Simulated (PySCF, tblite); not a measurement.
# C₇H₅BrO₂S: geometry, infrared bands and NMR shifts

Aim: predict the infrared bands and NMR shifts of C₇H₅BrO₂S (`CC(=O)c1ccc(C(=O)Br)s1`).

The runs use tblite 0.8.0 and PySCF 2.14.0, with density-fitted response routines of our own; the level of theory stands in each step. All values are computed, except where a source is named. Atoms count from 0, in the outputs and in this text.

## (1) The molecule as given

16 atoms, charge 0, multiplicity 1; geometry from: force field or distance geometry start.

Bonds of the start (Å): C0–C1 1.50, C1–O2 1.23, C1–C3 1.46, C3–C4 1.38, C4–C5 1.43, C5–C6 1.39, C6–C7 1.46, C7–O8 1.22, C7–Br9 1.92, C6–S10 1.71, S10–C3 1.71, C0–H11 1.09, C0–H12 1.09, C0–H13 1.10, C4–H14 1.08, C5–H15 1.08.

## (2) Optimising the geometry with GFN2-xTB

The job: settings as JSON, then the geometry in Å.

```
{"job": {"kind": "relax", "xc": "GFN2-xTB", "basis": "xTB"}, "charge": 0, "multiplicity": 1}
C     -2.899900     0.010800     0.646600
C     -1.675600     0.843700     0.902800
O     -1.753800     1.855400     1.600400
C     -0.424800     0.365200     0.316000
C     -0.190000    -0.760600    -0.447000
C      1.177000    -0.882500    -0.838900
C      1.967000     0.146800    -0.344700
C      3.392700     0.403400    -0.483300
O      4.026600     1.331100    -0.016700
Br     4.425100    -0.840900    -1.519600
S      1.019200     1.237600     0.578800
H     -2.786700    -0.996900     1.055200
H     -3.114000    -0.028500    -0.416500
H     -3.764900     0.476800     1.136400
H     -0.958600    -1.458700    -0.745100
H      1.553300    -1.693700    -1.435900
```

Started as:

```console
OMP_NUM_THREADS=1 python probes_run.py task.json out
```

This one command runs all jobs of the session in turn.

Standard output:

```text
step      E/eV     max force
  0    -897.09488    2.045
  1    -897.14298    2.520
  2    -897.20962    0.485
  3    -897.22383    0.448
  4    -897.24606    0.359
  5    -897.25336    0.358
  6    -897.25821    0.316
  7    -897.26251    0.264
  8    -897.26758    0.180
  9    -897.27089    0.170
 10    -897.27318    0.125
 11    -897.27465    0.079
 12    -897.27575    0.099
 13    -897.27648    0.085
 14    -897.27698    0.056
 15    -897.27736    0.048
 16    -897.27764    0.039
 17    -897.27781    0.036
 18    -897.27794    0.028
 19    -897.27808    0.032
 20    -897.27824    0.033
 21    -897.27837    0.028
 22    -897.27846    0.021
 23    -897.27852    0.022
 24    -897.27859    0.024
 25    -897.27868    0.025
 26    -897.27878    0.023
 27    -897.27886    0.019
 28    -897.27893    0.019
 29    -897.27899    0.021
 30    -897.27904    0.017
 31    -897.27907    0.015
 32    -897.27910    0.015
 33    -897.27912    0.013
 34    -897.27915    0.013
 35    -897.27917    0.012
 36    -897.27919    0.013
 37    -897.27921    0.014
 38    -897.27923    0.013
 39    -897.27925    0.014
 40    -897.27928    0.017
 41    -897.27930    0.013
 42    -897.27932    0.009
```

Relaxation path: (not every step is listed)

```csv
step,energy from step 0 (eV),largest force (eV/Å)
0,0.0000,2.0448
1,-0.0481,2.5202
2,-0.1147,0.4849
3,-0.1290,0.4475
4,-0.1512,0.3585
5,-0.1585,0.3577
6,-0.1633,0.3162
7,-0.1676,0.2640
8,-0.1727,0.1797
10,-0.1783,0.1249
12,-0.1809,0.0992
14,-0.1821,0.0557
16,-0.1828,0.0393
18,-0.1831,0.0284
20,-0.1834,0.0335
22,-0.1836,0.0212
24,-0.1837,0.0239
26,-0.1839,0.0231
28,-0.1840,0.0193
30,-0.1842,0.0166
32,-0.1842,0.0153
34,-0.1843,0.0130
36,-0.1843,0.0127
37,-0.1843,0.0140
38,-0.1843,0.0126
39,-0.1844,0.0144
40,-0.1844,0.0166
41,-0.1844,0.0128
42,-0.1844,0.0094
```

Close pairs (by a distance rule), those that changed most:

```csv
bond,before (Å),after (Å),change (Å)
C7–Br9,1.920,1.985,+0.064
C4–C5,1.427,1.393,-0.034
C7–O8,1.217,1.185,-0.031
C1–O2,1.231,1.209,-0.023
C6–C7,1.455,1.433,-0.022
C6–S10,1.715,1.736,+0.021
C3–S10,1.707,1.723,+0.016
C0–H13,1.098,1.087,-0.011
```

The next job starts from the end point, and lists it.

## (3) Vibrational analysis with GFN2-xTB

The job: settings as JSON, then the geometry in Å.

```
{"job": {"kind": "ir", "xc": "GFN2-xTB", "basis": "xTB"}, "charge": 0, "multiplicity": 1}
C     -2.892141     0.003021     0.637531
C     -1.674803     0.843922     0.915280
O     -1.700665     1.855196     1.577118
C     -0.415366     0.364050     0.326402
C     -0.163706    -0.747625    -0.451382
C      1.175097    -0.859927    -0.819458
C      1.947615     0.170373    -0.318603
C      3.350430     0.430358    -0.457662
O      3.997453     1.322022    -0.020177
Br     4.274188    -0.942940    -1.553153
S      1.008031     1.290899     0.617475
H     -2.743461    -1.004343     1.020047
H     -3.065301    -0.057222    -0.434659
H     -3.756469     0.451046     1.120000
H     -0.918576    -1.453622    -0.745622
H      1.570075    -1.656264    -1.424546
```

Standard output:

```text
mode    cm-1     km/mol
  1      34.8      4.30
  2      51.0      0.39
  3      84.9      2.31
  4      91.1      2.88
  5     149.6      0.66
  6     153.7      3.34
  7     207.2      0.57
  8     210.8      9.17
  9     309.5      0.50
 10     349.0      7.65
 11     401.5      0.89
 12     413.0      0.45
 13     511.8      0.12
 14     534.8     10.37
 15     597.5      7.60
 16     604.0     12.67
 17     614.2     16.98
 18     690.0    117.08
 19     734.4     26.39
 20     746.1     67.95
 21     812.3     15.37
 22     859.7      0.13
 23     957.8     27.09
 24     988.5     15.41
 25    1022.4      5.47
 26    1077.5     94.70
 27    1140.5    211.06
 28    1186.5     14.59
 29    1214.0    370.50
 30    1361.2      6.88
 31    1365.1     35.11
 32    1425.0      5.84
 33    1448.9      9.40
 34    1453.8     15.01
 35    1511.8     94.89
 36    1723.6    260.43
 37    1812.3    456.72
 38    3029.8      6.13
 39    3034.0      3.85
 40    3062.6      6.00
 41    3134.7      4.60
 42    3145.7      1.86
```

The strongest bands and the atoms that carry them (share of the mass-weighted mode):

```csv
cm⁻¹,km/mol,atoms
690,117.1,"C7 26 %, C5 20 %, S10 15 %"
746,68.0,"C7 29 %, S10 23 %, C4 20 %"
1078,94.7,"H14 24 %, C6 20 %, H15 19 %, C5 11 %"
1140,211.1,"C6 35 %, H15 31 %"
1214,370.5,"C1 44 %, C3 17 %, H15 12 %"
1512,94.9,"C6 26 %, C3 24 %, C5 22 %, C4 21 %"
1724,260.4,"C1 61 %, O2 38 %"
1812,456.7,"C7 61 %, O8 38 %"
```

## (4) NMR shieldings: PBE0/pcSseg-1

Settings changed since step 3:

```diff
@@ -1,2 +1,2 @@
-{"job": {"kind": "ir", "xc": "GFN2-xTB", "basis": "xTB"}, "charge": 0, "multiplicity": 1}
+{"job": {"kind": "nmr", "xc": "PBE0", "basis": "pcSseg-1"}, "charge": 0, "multiplicity": 1}
 C     -2.892141     0.003021     0.637531
```

With the program's defaults for keys left out, this is: GIAO PBE0/pcSseg-1 NMR shielding, non-relativistic, gas phase.

Standard output:

```text
coarse grid: 72632 points
cycle   1  E = -3391.0439377260  dE =  1.031e+00  |g| = 1.297e+00  |ddm| = 4.509e+00
cycle   2  E = -3389.8931528671  dE =  1.151e+00  |g| = 2.666e+00  |ddm| = 4.122e+00
cycle   3  E = -3391.2702829443  dE = -1.377e+00  |g| = 3.842e-01  |ddm| = 3.440e+00
cycle   4  E = -3391.2887051392  dE = -1.842e-02  |g| = 2.364e-01  |ddm| = 6.363e-01
cycle   5  E = -3391.3020415269  dE = -1.334e-02  |g| = 6.666e-02  |ddm| = 3.270e-01
cycle   6  E = -3391.3029295755  dE = -8.880e-04  |g| = 1.898e-02  |ddm| = 7.998e-02
cycle   7  E = -3391.3030016854  dE = -7.211e-05  |g| = 6.702e-03  |ddm| = 2.182e-02
cycle   8  E = -3391.3030114998  dE = -9.814e-06  |g| = 2.369e-03  |ddm| = 1.032e-02
final grid: 152552 points
cycle   9  E = -3391.3030493158  dE =  2.931e-06  |g| = 4.278e-03  |ddm| = 7.041e-03
cycle  10  E = -3391.3030373610  dE =  1.195e-05  |g| = 8.378e-03  |ddm| = 1.292e-02
cycle  11  E = -3391.3030536069  dE = -1.625e-05  |g| = 6.439e-04  |ddm| = 8.597e-03
cycle  12  E = -3391.3030537002  dE = -9.325e-08  |g| = 1.325e-04  |ddm| = 6.895e-04
cycle  13  E = -3391.3030537048  dE = -4.620e-09  |g| = 1.682e-05  |ddm| = 1.709e-04
cycle  14  E = -3391.3030537048  dE = -5.457e-11  |g| = 1.436e-05  |ddm| = 3.217e-05
converged SCF energy = -3391.3030537048

GIAO shielding tensors (ppm)
atom      isotropic    diamagn.    paramagn.     s11        s22        s33       span
  0 C      158.170     253.824     -95.653    139.547    144.097    190.867     51.320
  1 C       -7.130     241.772    -248.903    -99.657    -22.158    100.424    200.082
  2 O     -324.433     397.645    -722.078   -899.450   -393.089    319.241   1218.691
  3 C       21.132     269.639    -248.507    -41.926      9.736     95.585    137.511
  4 C       52.547     251.434    -198.886    -19.278     24.327    152.592    171.870
  5 C       37.914     249.788    -211.875    -31.172      5.369    139.544    170.716
  6 C       37.166     269.330    -232.164    -21.641     28.999    104.139    125.780
  7 C       12.371     237.682    -225.311    -76.851     39.132     74.832    151.682
  8 O     -253.989     393.171    -647.159   -660.442   -302.839    201.314    861.756
  9 Br    1626.345    3122.869   -1496.524    750.806   1293.870   2834.358   2083.552
 10 S      233.862    1058.699    -824.837    100.051    185.529    416.006    315.955
 11 H       28.973      29.988      -1.014     25.165     29.320     32.435      7.270
 12 H       28.975      29.979      -1.004     25.168     29.313     32.443      7.275
 13 H       29.268      26.589       2.679     25.436     27.527     34.843      9.407
 14 H       24.219      33.309      -9.090     21.017     24.865     26.775      5.758
 15 H       23.341      30.857      -7.516     18.834     22.782     28.407      9.572
```

Wall time 2.2 min (1 thread of Intel Xeon Platinum 8375C at 2.90GHz, shared host); peak memory 1.1 GiB.

The references, computed at this level on geometries of the same kind, shield at (ppm): ¹H TMS 31.72, ¹³C TMS 186.9, ¹⁷O H2O 336.1, ³³S CS2 504, ⁷⁹Br HBr 2622. Their shielding less the atom's gives the shift. The references are single molecules in the gas phase, so shifts against H2O, NH3, PH3, H3PO4 or CFCl3 are not on the usual liquid scales and can be off by tens of ppm. Atoms listed in one row are averaged.

```csv
atoms,environment,σ (ppm),δ (ppm),δ scaled to CDCl3
C1,ketone carbonyl carbon,-7.1,194.1,187.5
C7,carbonyl carbon,12.4,174.6,153.6
C3,substituted aromatic carbon next to the ring sulfur,21.1,165.8,155.5
C6,substituted aromatic carbon next to the ring sulfur,37.2,149.8,139.8
C5,aromatic CH,37.9,149.0,143.5
C4,aromatic CH,52.5,134.4,129.2
C0,methyl carbon α to a carbonyl,158.2,28.8,26.1
H15,hydrogen on an aromatic CH,23.34,8.38,8.00
H14,hydrogen on an aromatic CH,24.22,7.50,7.17
"H11, H12, H13",hydrogen on a methyl carbon α to a carbonyl,29.07,2.64,2.60
O2,ketone oxygen,-324.4,660.5,–
O8,carbonyl oxygen,-254.0,590.1,–
Br9,bromine bonded to C,1626,996,–
S10,aromatic ring sulfur,234,270,–
```

The scaled column applies a straight-line fit of computed shieldings to shifts measured in CDCl3, with any fitted terms for Cl, Br or S neighbours (root-mean-square error 0.16 ppm for H, 1.9 ppm for C).

Charges from the same density, by scheme (e):

```csv
atoms,Mulliken,IAO,Hirshfeld,ESP fit
C0,-0.26,-0.48,-0.12,-0.60
C1,0.31,0.38,0.15,0.75
O2,-0.35,-0.41,-0.23,-0.47
C3,-0.47,-0.19,-0.03,-0.35
C4,0.01,-0.17,-0.05,0.06
C5,0.09,-0.13,-0.05,-0.38
C6,-0.43,-0.21,-0.04,0.16
C7,0.41,0.32,0.15,0.24
O8,-0.28,-0.33,-0.19,-0.28
Br9,-0.20,-0.10,-0.06,-0.12
S10,0.51,0.44,0.17,0.14
```

Mayer bond orders: C0–C1 1.06, C1–O2 2.00, C1–C3 0.91, C3–C4 1.44, C4–C5 1.35, C5–C6 1.42, C6–C7 0.94, C7–O8 2.05, C7–Br9 0.98, C6–S10 1.14, S10–C3 1.20.

Ring of atoms C3, C4, C5, C6, S10: NICS(0) -11.2, NICS(1) -10.7, NICS(1)zz -22.1 ppm (means of both faces).

The fields below are evaluated on a grid from the run's orbitals.

Frontier orbitals at PBE0/pcSseg-1, with the share of their density that lies nearest to each atom:

```csv
orbital,energy (eV),lies on
HOMO,-8.08,"C3, C6 about 24 % each; Br9 15 %; C5 10 %"
LUMO,-3.22,"S10 15 %; C3, C7 about 13 % each; C1, C6 about 10 % each"
```

ELF in a plane through or near 14 of the atoms.

Ten even steps from ' ' (0.00) to '@' (1.00):
```
                                                        
                                                        
                                                        
                    ..                                  
        ..----    **@@++    ++%%==                      
      ::++####--  @@@@@@  --@@@@@@                      
    ::++####%%**  @@@@@@--++@@@@%%    ..                
  ::++##::**::##  ==++..%%::--%%::  --++--              
  --**%%==**::++  --++::%%::::++    ++**++--::          
  --**%%++::++++::==%%##--**@@**....++++==%%%%==        
  ..==**++--##::##++**++..++..::%%**@@--%%@@@@%%        
    ....  ..++%%--##==%%==%%==++##**##++%%@@@@%%        
        ..++##**==--##**::**##==++--==....##%%::        
        **%%++##++  ==--**::==  ++####**::              
        ++%%%%@@##  ++%%++##==..%%**++%%**              
        ..==****==  --%%@@##....%%%%%%##==              
            ..::    ..==**--    ==++==--..              
                        ..        ..                    
                                                        
                                                        
```
The map spans 14.3 Å across and 9.4 Å up, centred on the molecule. Atoms in the plane (x, y in Å): C0 (3.0, 0.1), C1 (1.9, -0.9), O2 (2.1, -2.1), C3 (0.5, -0.4), C4 (0.0, 0.9), C5 (-1.4, 1.0), C6 (-2.0, -0.3), C7 (-3.3, -0.7), O8 (-3.8, -1.8), Br9 (-4.6, 0.9), S10 (-0.8, -1.6), H13 (3.9, -0.3), H14 (0.7, 1.8), H15 (-1.9, 1.9).

log10 of the density (e/Å³) in the same plane.

Ten even steps from ' ' (-4.0) to '@' (2.5):
```
                                                        
                                                        
          ....    ......                                
      ..::::::::..::::::..::::::....                    
    ..::--------::--==------------::......              
  ::--====++======++++++====++++==--::::::::..          
..::--==++**++====++****++++****==--------::::..        
..--==++##@@**++==++**##********====++++++--::::        
..--==++##@@**++==++**##**####++====++**++==--::..      
..--==++******++++++****++******++++**%%**++==--..      
  ::--==++++********%%**++**####************==--..      
  ..::--==++**%%******************%%**++++++==--..      
    ..--==++******++****##****++**##**++====--::..      
      --==**%%##++==++**@@**++==**####++==--::..        
      ::==++****++==++++**++++==**####++==::..          
      ..--==++====--====++======++****==--::            
        ::--------::------------======----..            
          ..::::....::::::::::::::----::..              
                      ......      ....                  
                                                        
```
The map spans 14.3 Å across and 9.4 Å up, centred on the molecule. Atoms in the plane (x, y in Å): C0 (3.0, 0.1), C1 (1.9, -0.9), O2 (2.1, -2.1), C3 (0.5, -0.4), C4 (0.0, 0.9), C5 (-1.4, 1.0), C6 (-2.0, -0.3), C7 (-3.3, -0.7), O8 (-3.8, -1.8), Br9 (-4.6, 0.9), S10 (-0.8, -1.6), H13 (3.9, -0.3), H14 (0.7, 1.8), H15 (-1.9, 1.9).

On the surface of density 0.002 e/bohr³ the electrostatic potential runs from -1.35 V near O2 to 1.70 V near H14.

## (5) Summary of results

```
                                                              quantity                                               value
                             strongest single infrared mode (GFN2-xTB)                               1812 cm⁻¹, 457 km/mol
                                          zero-point energy (GFN2-xTB)                                       63.3 kcal/mol
                                ¹³C shifts against TMS (PBE0/pcSseg-1)  194.1, 174.6, 165.8, 149.8, 149.0, 134.4, 28.8 ppm
¹H shifts against TMS (PBE0/pcSseg-1, means over atoms taken as alike)                                8.38, 7.50, 2.64 ppm
                                ¹⁷O shifts against H2O (PBE0/pcSseg-1)                                    660.5, 590.1 ppm
                               ⁷⁹Br shifts against HBr (PBE0/pcSseg-1)                                             996 ppm
                                ³³S shifts against CS2 (PBE0/pcSseg-1)                                             270 ppm
                                 surface potential, least and greatest                                  -1.35 V and 1.70 V
```

What this shows: Over 42 steps the energy fell by 0.184 eV; of the close pairs, C7–Br9 changed most, 1.920 to 1.985 Å. No mode is imaginary among the 42: a minimum at this level. The strongest single mode, at 1812 cm⁻¹, moves mainly C7 and O8. Unscaled tight-binding wavenumbers are off by several per cent, some by more. Its intensities can rank the bands wrongly. C7 stands next to heavy halogen, whose spin-orbit shielding this run leaves out, so the computed shift lies too far downfield, most of all for carbon beside Br or I. C1 (ketone carbonyl carbon) lies farthest downfield among carbon, at 194.1 ppm; low-lying n→π* states of the double bond to the heteroatom give a large paramagnetic term (-249 ppm). At PBE0/pcSseg-1: The largest span, 2084 ppm, is at Br9, where the paramagnetic term is -1497 ppm. NICS(1)zz of -22 ppm above the planar ring from C3 marks a diatropic (aromatic) ring current. By nearest atom (PBE0/pcSseg-1), the HOMO sits on C3, C6 about 24 % each; Br9 15 % and the LUMO on S10 15 %; C3, C7 about 13 % each. Spin-orbit coupling is left out, which matters for shieldings and couplings at and beside the heavy atoms.
